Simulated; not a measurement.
# ScH4Pd3: one candidate structure

Aim: relax ScH4Pd3 from this start, Tl3VS4 type (I-43m, No. 217), and see where it ends.

Program: an electronic-structure code. Level of theory: DFT PBE, scalar-relativistic, plane waves, PAW. These are calculated values, not measurements.

1 further run of the same task is left out (it didn't finish).

**1. The system as given**

It takes space group I-43m (No. 217, cubic). The conventional cell has a = 5.463 Å, b = 5.463 Å, c = 5.463 Å, α = 90.00°, β = 90.00°, γ = 90.00°. Around Sc (site symmetry -43m) lie 4 H at 1.58 Å. Around H (site symmetry 3m) lie 1 Sc at 1.58 Å and 3 Pd at 2.23 Å. Pd (site symmetry -42m) has 4 H at 2.23 Å as nearest neighbours.

As a file:

```cif
data_structure
_symmetry_space_group_name_H-M 'I-43m'
_symmetry_Int_Tables_number 217
_cell_length_a 5.4629
_cell_length_b 5.4629
_cell_length_c 5.4629
_cell_angle_alpha 90.000
_cell_angle_beta 90.000
_cell_angle_gamma 90.000
_cell_volume 163.03
loop_
_atom_site_label
_atom_site_type_symbol
_atom_site_symmetry_multiplicity
_atom_site_Wyckoff_symbol
_atom_site_fract_x
_atom_site_fract_y
_atom_site_fract_z
_atom_site_occupancy
Sc1 Sc 2 a 0.00000 0.00000 0.00000 1
H1 H 8 c 0.16700 0.16700 0.16700 1
Pd1 Pd 6 b 0.50000 0.00000 0.00000 1
```

**2. Quick check of gap, pressure and forces**

input.yaml reads:

```yaml
crystal:
  lattice:
    - [-2.7314725849, 2.7314725849, 2.7314725849]
    - [2.7314725849, -2.7314725849, 2.7314725849]
    - [2.7314725849, 2.7314725849, -2.7314725849]
  atoms:
    - { symbol: Sc, position: [0.0, 0.0, 0.0] }
    - { symbol: H, position: [0.334, 0.334, 0.334] }
    - { symbol: H, position: [0.666, 0.0, 0.0] }
    - { symbol: H, position: [0.0, 0.0, 0.666] }
    - { symbol: H, position: [0.0, 0.666, 0.0] }
    - { symbol: Pd, position: [0.0, 0.5, 0.5] }
    - { symbol: Pd, position: [0.5, 0.0, 0.5] }
    - { symbol: Pd, position: [0.5, 0.5, 0.0] }
basis:
  ecutwfc: 420
kpoints:
  mp_grid: { grid: [6, 6, 6] }
hamiltonian:
  xc: pbe
scf:
  occupations: { method: gaussian, width: 0.1 }
  lower_state_search: "off"
output:
  forces: true
  stress: true
  eigenvalues: true
```

Launch:

```console
$ dft run input.yaml --threads 1 --pin off --max-ram 2560MiB --backend cpu --events-out ev --progress --plain --runs-dir out
```

Log, shortened:

```text
[...]
SCF converged after 7 iterations
Free energy (F): -23113.525122 eV
[...]
E sigma→0 (E₀):  -23113.517505 eV
Entropy (-TS):   -0.015233 eV (-1.904 meV/atom)
Fermi energy:    13.464026 eV
[...]
--- Forces (eV/Å), atoms counted from 1 ---
  atom   1  Sc     0.00000000     0.00000000     0.00000000
  atom   2  H      2.65276803     2.65276803     2.65276803
  atom   3  H      2.65276803    -2.65276803    -2.65276803
  atom   4  H     -2.65276803    -2.65276803     2.65276803
  atom   5  H     -2.65276803     2.65276803    -2.65276803
  atom   6  Pd    -0.00000000     0.00000000    -0.00000000
  atom   7  Pd     0.00000000     0.00000000     0.00000000
  atom   8  Pd     0.00000000    -0.00000000     0.00000000
[...]
--- Stress (GPa, compression-positive) ---
       16.035447       0.000000      -0.000000
       -0.000000      16.035447      -0.000000
       -0.000000      -0.000000      16.035447
  P = ⅓ Tr σ = 16.0354 GPa (160.354 kbar)
--- Band table (eV; the first three rows and the last of 16) ---
[...]
```

It took 5.6 s on 1 thread of Arm Neoverse V1, shared host; peak memory 0.32 GiB.

From the probe: pressure 16.0 GPa, largest force 4.59 eV/Å, gap on this mesh none (metal). Stress or forces are large, so a loose relaxation on a coarse mesh comes first.

**3. A loose first relaxation**

input.yaml, as its differences from that of step 2:

```diff
@@ -17,3 +17,3 @@
 kpoints:
-  mp_grid: { grid: [6, 6, 6] }
+  mp_grid: { grid: [4, 4, 4] }
 hamiltonian:
@@ -27 +27,6 @@
   eigenvalues: true
+relax:
+  adjacent_minimum: "off"
+  f_tol: 0.04
+  max_steps: 70
+  cell: { stress_tol: 0.4 }
```

Launch:

```console
$ dft run input.yaml --threads 1 --pin off --max-ram 2560MiB --backend cpu --events-out ev --progress --plain --runs-dir out
```

Log:

```text
Warning: RAYON_NUM_THREADS=1 ignored (pool sized by the plan → 1); use --threads N
Engine: dft, aarch64-unknown-linux-gnu
Pseudopotentials: kind: paw
Pseudopotential: Sc, paw, valence charge 11, recommended cutoff 420 eV (normal), Sc.paw
Pseudopotential: H, paw, valence charge 1, recommended cutoff 420 eV (normal), H.paw
Pseudopotential: Pd, paw, valence charge 18, recommended cutoff 420 eV (normal), Pd.paw
Functional definition: PBE
  parameter kappa = 0.804
  parameter beta = 0.06672455060314922
  exchange = pbe_x(kappa = kappa, mu = beta*pi^2/3)
  correlation = pbe_c(beta = beta)
Crystal: 8 atoms, lattice volume = 81.517 Å³
Basis set: ecut = 420 eV, 1553 PW (Γ), exchange–correlation on 64×64×64 points (8 copies of the dense FFT grid, shifted against one another)
Bands: 43, of which v1, the nominal top of the filled ones, is band 35 counted from 1 (34 counted from 0)
Symmetry: 24 space group operations
Space group: I-43m (ITA 217), of the structure as read, at distance tolerance 4.3e-5 Å
k-points: 8 of 64 (time reversal used)
Non-local potential: Sc, projectors of the file, l = 0: 3, l = 1: 2, l = 2: 3, l = 3: 1
Non-local potential: H, projectors of the file, l = 0: 2, l = 1: 1
Non-local potential: Pd, projectors of the file, l = 0: 2, l = 1: 2, l = 2: 2, l = 3: 1
PAW form: soft (Blöchl's): semilocal exchange-correlation on the pseudo side does not see the compensation charge
PAW one-centre angular grid: Sc, 590 points (default); XC on 64 Gauss nodes
PAW one-centre angular grid: H, 110 points (default); XC on 64 Gauss nodes
PAW one-centre angular grid: Pd, 590 points (default); XC on 64 Gauss nodes
Initial density: superposition of atomic densities (neutral atoms: chi_scale 0, normalization atom), corrected by the library's trained network
Initial wavefunctions: pseudopotential atomic-orbital guess
Functional: x = pbe(κ = 0.804, μ = 0.2195149727645171), c = pbe(β = 0.06672455060314922)
SCF iter   1: F=—  HF=-23113.533195 eV  |F-HF|=—  |Δ(HF+E_count)|=         —  Δρ=8.52e-3  dr2=6.30e-2  ethr=1.77e-3  ⟨swp⟩=5.2  Hψ=1217  notcnv=0
preconditioner: auto → Kerker (q_TF=auto, 2.654 Å⁻¹)  [metal: Δε(μ)=0.047 eV  Ē_g=9.779 eV  σ=0.100 eV  W_gap=0.26  n_scr=18 (ndim 8)  ℏωp=27.0 eV  f_vac=0.000  D(μ)=3.72/eV (n_scr^D=42)]
SCF iter   2: F=—  HF=-23113.524271 eV  |F-HF|=—  |Δ(HF+E_count)|=   8.92e-3  Δρ=3.57e-3  dr2=1.06e-2  ethr=9.13e-5  ⟨swp⟩=1.0  Hψ=408  notcnv=0
SCF iter   3: F=—  HF=-23113.523555 eV  |F-HF|=—  |Δ(HF+E_count)|=   7.16e-4  Δρ=1.03e-3  dr2=8.28e-4  ethr=1.54e-5  ⟨swp⟩=2.0  Hψ=439  notcnv=0
SCF iter   4: F=—  HF=-23113.523774 eV  |F-HF|=—  |Δ(HF+E_count)|=   2.19e-4  Δρ=2.65e-4  dr2=6.23e-5  ethr=1.20e-6  ⟨swp⟩=2.0  Hψ=468  notcnv=0
SCF iter   5: F=—  HF=-23113.523789 eV  |F-HF|=—  |Δ(HF+E_count)|=   1.49e-5  Δρ=4.95e-5  dr2=3.09e-6  ethr=9.03e-8  ⟨swp⟩=2.4  Hψ=483  notcnv=0
SCF iter   6: F=—  HF=-23113.523790 eV  |F-HF|=—  |Δ(HF+E_count)|=   5.13e-7  Δρ=1.42e-5  dr2=3.11e-7  ethr=4.48e-9  ⟨swp⟩=2.2  Hψ=465  notcnv=0
SCF iter   7: F=-23113.523790 eV  HF=-23113.523790 eV  |F-HF|=8.08e-10  |Δ(HF+E_count)|=   1.65e-8  Δρ=3.17e-6  dr2=6.04e-9  ethr=1.45e-10  ⟨swp⟩=7.8  Hψ=1144  notcnv=0
SCF 1 converged in 7 iterations: F = -23113.523790 eV  dr2 = 6.04e-9
relax step   1: F+E_penalty+E_count = -23113.52378960 eV  Δ(F+E_penalty+E_count) = +0.000e0 eV  max|allowed force component| = 2.665e0 eV/Å  Δτ_max = 0.0000 Å  P = +15.965 GPa  Ω = 81.517 Å³  (7 SCF iters, dr2 threshold 1.00e-7 eV, accepted)
Crystal: 8 atoms, lattice volume = 82.843 Å³
Basis set: ecut = 420 eV, 1601 PW (Γ), exchange–correlation on 64×64×64 points (8 copies of the dense FFT grid, shifted against one another)
Initial density: handed on by an earlier stage of this run
Initial wavefunctions: those handed on with the density
iter 1 solved again at ethr=2.29e-3 eV; its pass at ethr=3.10e-3 eV (dr2=1.58e0 eV) is discarded
SCF iter   1: F=—  HF=-23116.350903 eV  |F-HF|=—  |Δ(HF+E_count)|=         —  Δρ=3.19e-2  dr2=1.63e0  ethr=2.29e-3  ⟨swp⟩=1.0  Hψ=1431  notcnv=0
preconditioner: auto → Resta (q_TF=auto, 2.646 Å⁻¹)  ε∞=8.3  [insulator: Δε(μ)=0.175 eV  Ē_g=9.900 eV  σ=0.100 eV  W_gap=0.57  n_scr=18 (ndim 8)  ℏωp=26.8 eV  f_vac=0.000  D(μ)=4.25/eV (n_scr^D=42)  ε∞_Penn≈8.3]
SCF iter   2: F=—  HF=-23116.139119 eV  |F-HF|=—  |Δ(HF+E_count)|=   2.12e-1  Δρ=1.71e-2  dr2=5.28e-1  ethr=2.29e-3  ⟨swp⟩=2.1  Hψ=414  notcnv=0
preconditioner: auto → Kerker (q_TF=auto, 2.646 Å⁻¹)  [metal: Δε(μ)=0.073 eV  Ē_g=6.375 eV  σ=0.100 eV  W_gap=0.37  n_scr=18 (ndim 8)  ℏωp=24.8 eV  f_vac=0.000  D(μ)=3.94/eV (n_scr^D=42)]
SCF iter   3: F=—  HF=-23116.031369 eV  |F-HF|=—  |Δ(HF+E_count)|=   1.08e-1  Δρ=2.21e-3  dr2=2.60e-3  ethr=7.66e-4  ⟨swp⟩=2.1  Hψ=518  notcnv=0  defer=6
SCF iter   4: F=—  HF=-23116.031334 eV  |F-HF|=—  |Δ(HF+E_count)|=   3.50e-5  Δρ=6.24e-4  dr2=2.98e-4  ethr=3.78e-6  ⟨swp⟩=2.0  Hψ=602  notcnv=0  defer=12
SCF iter   5: F=—  HF=-23116.031341 eV  |F-HF|=—  |Δ(HF+E_count)|=   7.83e-6  Δρ=1.76e-4  dr2=3.13e-5  ethr=4.33e-7  ⟨swp⟩=2.0  Hψ=448  notcnv=0  defer=12
SCF iter   6: F=—  HF=-23116.031346 eV  |F-HF|=—  |Δ(HF+E_count)|=   4.77e-6  Δρ=4.83e-5  dr2=2.46e-6  ethr=4.54e-8  ⟨swp⟩=2.0  Hψ=442  notcnv=0  defer=12
SCF iter   7: F=-23116.031347 eV  HF=-23116.031347 eV  |F-HF|=1.44e-9  |Δ(HF+E_count)|=   3.26e-7  Δρ=9.68e-6  dr2=7.91e-8  ethr=1.16e-9  ⟨swp⟩=7.1  Hψ=1212  notcnv=0
SCF 2 converged in 7 iterations: F = -23116.031347 eV  dr2 = 7.91e-8
relax step   2: F+E_penalty+E_count = -23116.03134651 eV  Δ(F+E_penalty+E_count) = -2.508e0 eV  max|allowed force component| = 1.023e0 eV/Å  Δτ_max = 0.1985 Å  P = +4.753 GPa  Ω = 82.843 Å³  energy of the carried Pulay correction = -1.164e-3 eV  (7 SCF iters, dr2 threshold 8.00e-7 eV, accepted)
Crystal: 8 atoms, lattice volume = 79.996 Å³
iter 1 solved again at ethr=1.93e-4 eV; its pass at ethr=3.10e-3 eV (dr2=1.34e-1 eV) is discarded
SCF iter   1: F=—  HF=-23116.710068 eV  |F-HF|=—  |Δ(HF+E_count)|=         —  Δρ=1.23e-2  dr2=1.34e-1  ethr=1.93e-4  ⟨swp⟩=1.0  Hψ=1563  notcnv=0
preconditioner: auto → Resta (q_TF=auto, 2.662 Å⁻¹)  ε∞=17.0  [insulator: Δε(μ)=0.121 eV  Ē_g=6.306 eV  σ=0.100 eV  W_gap=0.59  n_scr=18 (ndim 8)  ℏωp=25.3 eV  f_vac=0.000  D(μ)=3.22/eV (n_scr^D=18)  ε∞_Penn≈17.0]
SCF iter   2: F=—  HF=-23116.695004 eV  |F-HF|=—  |Δ(HF+E_count)|=   1.51e-2  Δρ=7.34e-3  dr2=5.40e-2  ethr=1.93e-4  ⟨swp⟩=2.0  Hψ=385  notcnv=0
SCF iter   3: F=—  HF=-23116.684149 eV  |F-HF|=—  |Δ(HF+E_count)|=   1.09e-2  Δρ=8.83e-4  dr2=4.39e-4  ethr=7.82e-5  ⟨swp⟩=2.0  Hψ=543  notcnv=0
SCF iter   4: F=—  HF=-23116.684203 eV  |F-HF|=—  |Δ(HF+E_count)|=   5.41e-5  Δρ=1.97e-4  dr2=2.16e-5  ethr=6.36e-7  ⟨swp⟩=2.4  Hψ=556  notcnv=0
SCF iter   5: F=—  HF=-23116.684209 eV  |F-HF|=—  |Δ(HF+E_count)|=   6.12e-6  Δρ=6.93e-5  dr2=3.79e-6  ethr=3.13e-8  ⟨swp⟩=2.1  Hψ=513  notcnv=0
SCF iter   6: F=-23116.684209 eV  HF=-23116.684209 eV  |F-HF|=2.38e-8  |Δ(HF+E_count)|=   4.09e-7  Δρ=1.50e-5  dr2=1.34e-7  ethr=1.16e-9  ⟨swp⟩=5.2  Hψ=1278  notcnv=0
SCF 3 converged in 6 iterations: F = -23116.684209 eV  dr2 = 1.34e-7
relax step   3: F+E_penalty+E_count = -23116.68420924 eV  Δ(F+E_penalty+E_count) = -6.529e-1 eV  max|allowed force component| = 4.893e-1 eV/Å  Δτ_max = 0.1457 Å  P = +4.643 GPa  Ω = 79.996 Å³  energy of the carried Pulay correction = +1.360e-3 eV  (6 SCF iters, dr2 threshold 8.00e-7 eV, accepted)
[... 12 lines left out ...]
relax step   4: F+E_penalty+E_count = -23116.91312094 eV  Δ(F+E_penalty+E_count) = -2.289e-1 eV  max|allowed force component| = 3.828e-2 eV/Å  Δτ_max = 0.1747 Å  P = -6.235 GPa  Ω = 85.523 Å³  energy of the carried Pulay correction = -3.461e-3 eV  (7 SCF iters, dr2 threshold 8.00e-7 eV, accepted)
[... 10 lines left out ...]
relax step   5: F+E_penalty+E_count = -23117.04485133 eV  Δ(F+E_penalty+E_count) = -1.317e-1 eV  max|allowed force component| = 6.620e-2 eV/Å  Δτ_max = 0.0509 Å  P = -0.655 GPa  Ω = 80.656 Å³  energy of the carried Pulay correction = +7.664e-4 eV  (6 SCF iters, dr2 threshold 8.00e-7 eV, accepted)
[... 11 lines left out ...]
relax step   6: F+E_penalty+E_count = -23117.09617628 eV  Δ(F+E_penalty+E_count) = -5.132e-2 eV  max|allowed force component| = 1.626e-2 eV/Å  Δτ_max = 0.1600 Å  P = +0.050 GPa  Ω = 79.313 Å³  energy of the carried Pulay correction = +1.979e-3 eV  (6 SCF iters, dr2 threshold 8.00e-7 eV, accepted)
[... 10 lines left out ...]
relax step   7: F+E_penalty+E_count = -23117.09914425 eV  Δ(F+E_penalty+E_count) = -2.968e-3 eV  max|allowed force component| = 2.250e-3 eV/Å  Δτ_max = 0.0477 Å  P = +0.313 GPa  Ω = 79.093 Å³  energy of the carried Pulay correction = +2.179e-3 eV  (6 SCF iters, accepted)
Initial wavefunctions: pseudopotential atomic-orbital guess (no wavefunctions were taken with the density)
iter 1 solved again at ethr=1.63e-8 eV; its pass at ethr=3.10e-3 eV (dr2=1.12e-5 eV) is discarded
SCF iter   1: F=—  HF=-23117.097186 eV  |F-HF|=—  |Δ(HF+E_count)|=         —  Δρ=9.11e-5  dr2=9.78e-7  ethr=1.63e-8  ⟨swp⟩=3.0  Hψ=1972  notcnv=0
preconditioner: auto → Kerker (q_TF=auto, 2.667 Å⁻¹)  [metal: Δε(μ)=0.092 eV  Ē_g=6.059 eV  σ=0.100 eV  W_gap=0.46  n_scr=18 (ndim 8)  ℏωp=25.4 eV  f_vac=0.000  D(μ)=3.28/eV (n_scr^D=18)]
SCF iter   2: F=—  HF=-23117.097190 eV  |F-HF|=—  |Δ(HF+E_count)|=   3.89e-6  Δρ=4.77e-5  dr2=2.58e-7  ethr=1.42e-9  ⟨swp⟩=2.1  Hψ=510  notcnv=0
SCF iter   3: F=—  HF=-23117.097190 eV  |F-HF|=—  |Δ(HF+E_count)|=   6.98e-7  Δρ=7.57e-6  dr2=6.32e-9  ethr=3.74e-10  ⟨swp⟩=2.1  Hψ=510  notcnv=0
iter 4 did not close the SCF: its close was put off for the readings that it lacked (scf_convergence_deferred on its scf_iter line)
SCF iter   4: F=-23117.097190 eV  HF=-23117.097190 eV  |F-HF|=1.71e-10  |Δ(HF+E_count)|=   2.04e-8  Δρ=6.58e-7  dr2=1.02e-10  ethr=9.16e-12  ⟨swp⟩=2.0  Hψ=493  notcnv=0
iter 5 did not close the SCF: its close was put off for the readings that it lacked (scf_convergence_deferred on its scf_iter line)
SCF iter   5: F=-23117.097190 eV  HF=-23117.097190 eV  |F-HF|=0.00e0  |Δ(HF+E_count)|=  2.18e-10  Δρ=7.48e-8  dr2=2.50e-12  ethr=1.00e-12  ⟨swp⟩=1.0  Hψ=344  notcnv=0
SCF iter   6: F=-23117.097190 eV  HF=-23117.097190 eV  |F-HF|=7.28e-12  |Δ(HF+E_count)|=    0.00e0  Δρ=1.99e-8  dr2=3.98e-13  ethr=1.00e-12  ⟨swp⟩=1.0  Hψ=720  notcnv=0
SCF 8 converged in 6 iterations: F = -23117.097190 eV  dr2 = 3.98e-13
relax step   8: F+E_penalty+E_count = -23117.09719039 eV  Δ(F+E_penalty+E_count) = +1.954e-3 eV  max|allowed force component| = 2.252e-3 eV/Å  Δτ_max = 0.0000 Å  P = +0.293 GPa  Ω = 79.093 Å³  stress off target by 2.93e-1 GPa  SCF on the basis re-selected at this cell (its energy is not comparable with the rows above)  (6 SCF iters)
basis re-selected at this cell: Δ(F+E_penalty+E_count) = +1.954e-3 eV, ΔP = -0.020 GPa vs the last step (what re-selecting the basis moved, of the pressure what is left beyond the Pulay correction that the steps carried, after the strain that the cell walked since its last selection, with what the two solves' SCF thresholds leave and, on support functions, any second-order correction that the steps lacked; it is no measure of the basis error at this ecutwfc). This SCF's stress stands 2.93e-1 GPa from its target on what of the cell is left free (relax.cell.stress_tol is 4.00e-1 GPa) and its largest allowed force component is 2.25e-3 eV/Å (relax.f_tol is 4.00e-2 eV/Å): within both
SCF converged after 6 iterations
Free energy (F): -23117.097190 eV
Harris-Foulkes:  -23117.097190 eV  (|F-HF|=7.28e-12)
Internal energy: -23117.080776 eV  (E = F + TS)
E sigma→0 (E₀):  -23117.088983 eV
Entropy (-TS):   -0.016414 eV (-2.052 meV/atom)
Fermi energy:    15.005389 eV
--- Per-component energies (eV) ---
  E_band       = -776.659185
  E_kinetic    = 1858.480975
  E_local      = -7400.662822  (includes V_loc(G=0)·N_el)
  E_nonlocal   = 741.101997
  E_hartree    = 2972.928745
  E_xc         = -646.253157
  E_vxc        = -810.653641  (∫ρ·V_xc dr)
  E_paw        = -12210.681321  (= ΣΔE_a)
  E_vpaw       = -1110.779545  (= ΣTr[D̂ρ^β])
  E_aug_tail   = -0.003659  (compensation charges beyond the density's cutoff)
  E_ewald      = -8431.991534
  E_smearing   = -0.016414  (= −TS)
  E_closure    = -0.000000  (closes the sum)
  Σ components = -23117.097190   (vs F -23117.097190, Δ=0.00e0)
--- Forces (eV/Å), atoms counted from 1 ---
  atom   1  Sc     0.00000000     0.00000000     0.00000000
  atom   2  H      0.00225170     0.00225170     0.00225170
  atom   3  H      0.00225170    -0.00225170    -0.00225170
  atom   4  H     -0.00225170    -0.00225170     0.00225170
  atom   5  H     -0.00225170     0.00225170    -0.00225170
  atom   6  Pd    -0.00000000     0.00000000    -0.00000000
  atom   7  Pd     0.00000000     0.00000000     0.00000000
  atom   8  Pd     0.00000000    -0.00000000    -0.00000000
  max |Σ_I F_I| component: 2.67e-18 eV/Å
--- Stress (GPa, compression-positive) ---
        0.292653      -0.000000      -0.000000
        0.000000       0.292653       0.000000
       -0.000000      -0.000000       0.292653
  P = ⅓ Tr σ = 0.2927 GPa (2.927 kbar)
--- Band table (eV; the first three rows and the last of 8) ---
  k-point 0: bands = ["-69.4715", "-69.4363", "-69.4363", "-35.3116", "-35.3116", "-35.3116", "-35.2791", "-35.2791", "-35.2791", "-35.2765", "-35.0490", "-35.0490", "-35.0490", "-13.9067", "-13.9067", "-13.9067", "5.7005", "8.2274", "8.2274", "8.2274", "10.3551", "10.3551", "11.1232", "11.9069", "11.9069", "12.8030", "12.8030", "12.8030", "13.5084", "13.5084", "13.5084", "15.0277", "15.8794", "15.8794", "15.8794", "17.6142", "17.6142", "17.9075", "17.9075", "17.9075", "18.5199", "18.5199", "18.5199"]
  k-point 1: bands = ["-69.4670", "-69.4408", "-69.4364", "-35.3802", "-35.3118", "-35.2790", "-35.2787", "-35.2743", "-35.2718", "-35.1752", "-35.0882", "-35.0873", "-35.0494", "-13.9189", "-13.9138", "-13.9092", "6.3723", "8.4693", "8.5673", "8.6411", "10.5144", "10.7548", "11.2309", "11.9257", "12.0314", "12.3279", "12.4752", "12.5204", "13.0273", "13.3454", "13.3570", "13.9293", "14.0743", "14.8411", "15.6818", "16.1283", "16.3350", "16.8387", "17.1868", "18.5507", "18.6122", "19.8862", "20.2529"]
  k-point 2: bands = ["-69.4597", "-69.4481", "-69.4365", "-35.4225", "-35.3121", "-35.2783", "-35.2769", "-35.1843", "-35.1820", "-35.1817", "-35.1781", "-35.1310", "-35.0498", "-13.9310", "-13.9209", "-13.9116", "7.8310", "7.9969", "9.0131", "9.2956", "10.6532", "11.3638", "11.3666", "11.7056", "11.8611", "11.9438", "11.9843", "12.2175", "12.3083", "12.7491", "13.2331", "13.2521", "13.3953", "14.4051", "15.2336", "15.5713", "15.6061", "16.2788", "16.5949", "18.5635", "18.7893", "20.0351", "20.4785"]
  k-point 7: bands = ["-69.4595", "-69.4595", "-69.4251", "-35.3227", "-35.3227", "-35.3227", "-35.2759", "-35.2683", "-35.2683", "-35.2683", "-35.0496", "-35.0496", "-35.0496", "-13.9150", "-13.9150", "-13.9150", "9.5989", "9.5989", "9.5989", "10.2819", "10.2819", "10.5834", "10.5877", "10.6474", "10.6474", "10.6474", "11.5648", "11.5648", "12.4927", "12.4927", "12.4927", "13.4109", "13.4109", "13.4109", "13.8217", "16.1056", "16.1056", "17.0283", "17.0283", "17.0283", "18.6611", "19.9457", "19.9457"]
--- Relaxed structure (7 steps of the walk, 7 accepted, 1 SCFs on fresh bases) ---
  F+E_penalty+E_count = -23117.09719039 eV   max|allowed force component| = 2.252e-3 eV/Å   (the final SCF, on the basis selected at the relaxed cell)
  cell:  # Å, volume = 79.0930 Å³
    - [-2.7041199328975054, 2.7041199328975054, 2.7041199328975054]
    - [2.7041199328975054, -2.7041199328975054, 2.7041199328975054]
    - [2.7041199328975054, 2.7041199328975054, -2.7041199328975054]
  atoms:
    - { symbol: Sc, position: [-1.0320168190761879e-18, -7.938590915970746e-20, -9.526309099164822e-19] }
    - { symbol: H, position: [0.49835376041605306, 0.49835376041605306, 0.49835376041605306] }
    - { symbol: H, position: [0.501646239583947, 0.0, 0.0] }
    - { symbol: H, position: [0.0, 0.0, 0.501646239583947] }
    - { symbol: H, position: [0.0, 0.501646239583947, 0.0] }
    - { symbol: Pd, position: [-1.0320168190761867e-18, 0.5, 0.5] }
    - { symbol: Pd, position: [0.5, -7.938590915970899e-20, 0.5] }
    - { symbol: Pd, position: [0.5, 0.5, -9.526309099164826e-19] }
```

Wall time 27 s (1 thread of Arm Neoverse V1, shared host); peak memory 0.33 GiB.

Step by step:

| step | energy from step 1 (eV/cell) | largest force component (eV/Å) | pressure (GPa) | volume (Å³) |
| --- | --- | --- | --- | --- |
| 1 | 0.0000 | 2.6645 | 15.97 | 81.52 |
| 2 | -2.5076 | 1.0227 | 4.75 | 82.84 |
| 3 | -3.1604 | 0.4893 | 4.64 | 80.00 |
| 4 | -3.3893 | 0.0383 | -6.24 | 85.52 |
| 5 | -3.5211 | 0.0662 | -0.65 | 80.66 |
| 6 | -3.5724 | 0.0163 | 0.05 | 79.31 |
| 7 | -3.5754 | 0.0022 | 0.31 | 79.09 |
| 8 | -3.5734 | 0.0023 | 0.29 | 79.09 |

Step 1 is the start. Step 8 repeats the geometry before it on a plane-wave basis chosen anew for that cell, so its energy need not be comparable with the rows above.

Lengths and angles in the start's conventional setting:

|  | before | after | change |
| --- | --- | --- | --- |
| a (Å) | 5.463 | 5.408 | -1.0 % |
| b (Å) | 5.463 | 5.408 | -1.0 % |
| c (Å) | 5.463 | 5.408 | -1.0 % |
| volume (Å³/atom) | 10.19 | 9.89 | -3.0 % |
| shortest distance (Å) | 1.580 | 2.334 | +47.7 % |
| space group (0.01 Å) | I-43m | I-43m | same |

The run keeps the 24 symmetry operations of the start, so it could not have lowered the symmetry.

[end of part 1 of 2]
